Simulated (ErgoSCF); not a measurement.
# InF2 (SMILES [F][In][F]) at UB3P86(VWN5)/STO-3G

What is the vertical ionisation energy of InF2 at UB3P86(VWN5)/STO-3G? 

The calculation is run with ErgoSCF 3.8.

4 further runs of the same task are left out: 1 that didn't finish, 3 set aside as unsound or not needed.

**1. The molecule**

InF2 has 3 atoms, charge 0, and is taken as a doublet. SMILES: `[F][In][F]`. The shape comes from GFN2-xTB, which is rough for such elements, and wasn't checked as a minimum.

Bond lengths: F1–In2 2.126 Å, In2–F3 2.121 Å. Angles: F1–In2–F3 127.8°.

**2. A single-point energy at UB3P86(VWN5)/STO-3G**

ergo.in

```
set_nthreads(1)
molecule_inline Angstrom
F  0.809810 1.645580 0.611480
In -0.520140 0.230220 -0.253860
F  -0.289660 -1.875800 -0.357620
EOF
basis = "STO-3G"
tmpdir = "."
scf.use_diagonalization = 1
scf.output_mulliken_pop = 1
XC.type = "GC2"
scf.max_number_of_iterations = 100
spin_polarization = 1
run "B3P86"
```

The basis set STO-3G is read from a file made from the Basis Set Exchange's data (not shown).

Run with:

```
$ ergo ergo.in
```

Log:

```text
[...]
INDF Weighted mixed functional:
[...]
INSC Energy   1 =      -6074.54597734104
[...]
INDE E_LUMO =          0.02326865188
[...]
INSC Energy  18 =      -5881.78225446313  ( diff     -0.000000000004547 )
[...]
RESC CONVERGED after  18 iterations.
RESC FINAL ENERGY:      -5881.78225446313
RESC FINAL <S2> =          0.76106399833
[...]
INSC SCF: dipole_moment_x [atomic units] =      -0.17785799
INSC SCF: dipole_moment_y [atomic units] =       0.07472995
INSC SCF: dipole_moment_z [atomic units] =      -0.08723576
[...]
```

Wall time 11 s (1 thread of Arm Neoverse V2, shared host); peak memory 0.26 GiB.

**3. The singlet cation, same level**

input.ego

```
# B3P86 on F2In
set_nthreads(1)
molecule_inline Angstrom
F        0.809810       1.645580       0.611480
In      -0.520140       0.230220      -0.253860
F       -0.289660      -1.875800      -0.357620
EOF
scf.max_number_of_iterations = 100
scf.use_diagonalization = 1
scf.output_mulliken_pop = 1
scf.force_unrestricted = 1
charge = 1
basis = "STO-3G"
tmpdir = "."
XC.type = "GC2"
run "B3P86"
```

The basis set STO-3G is read from a file made from the Basis Set Exchange's data (not shown).

Run with:

```
$ ergo input.ego
```

Log:

```text
[...]
INDF Weighted mixed functional:
[...]
INSC Energy   1 =      -6014.23014235560
[...]
INDE E_LUMO =         -0.30385944873
[...]
INSC Energy  35 =      -5881.58886975671  ( diff     -0.000000000024556 )
[...]
RESC CONVERGED after  35 iterations.
RESC FINAL ENERGY:      -5881.58886975671
RESC FINAL <S2> =          0.00000000000
[...]
INSC SCF: dipole_moment_x [atomic units] =      -1.39773610
INSC SCF: dipole_moment_y [atomic units] =       0.61939060
INSC SCF: dipole_moment_z [atomic units] =      -0.68209997
[...]
```

Run time: 14 s. Hardware: 1 thread of Arm Neoverse V2, shared host; peak memory 0.26 GiB.

**4. Results**

Level: UB3P86(VWN5)/STO-3G.

| quantity | value |
| --- | --- |
| doublet InF2: total energy | -5881.78225 Eh |
| doublet InF2: dipole moment | 0.54 D |
| doublet InF2: ⟨S²⟩ | 0.761 |
| singlet cation: total energy | -5881.58887 Eh |
| vertical ionisation energy (to the singlet cation) | 5.262 eV |

In words: The vertical ionisation energy comes to 5.26 eV (121 kcal/mol). Only the singlet of the ionised species was computed; a triplet could lie lower. In a minimal basis such a difference can be off by several eV, whatever the method. Mulliken charges (doublet InF2) run from -0.18 on F3 to +0.37 on In2. Relativity is left out (doublet InF2) although the molecule holds a heavy atom. Relativity is left out (singlet cation) although the molecule holds a heavy atom.
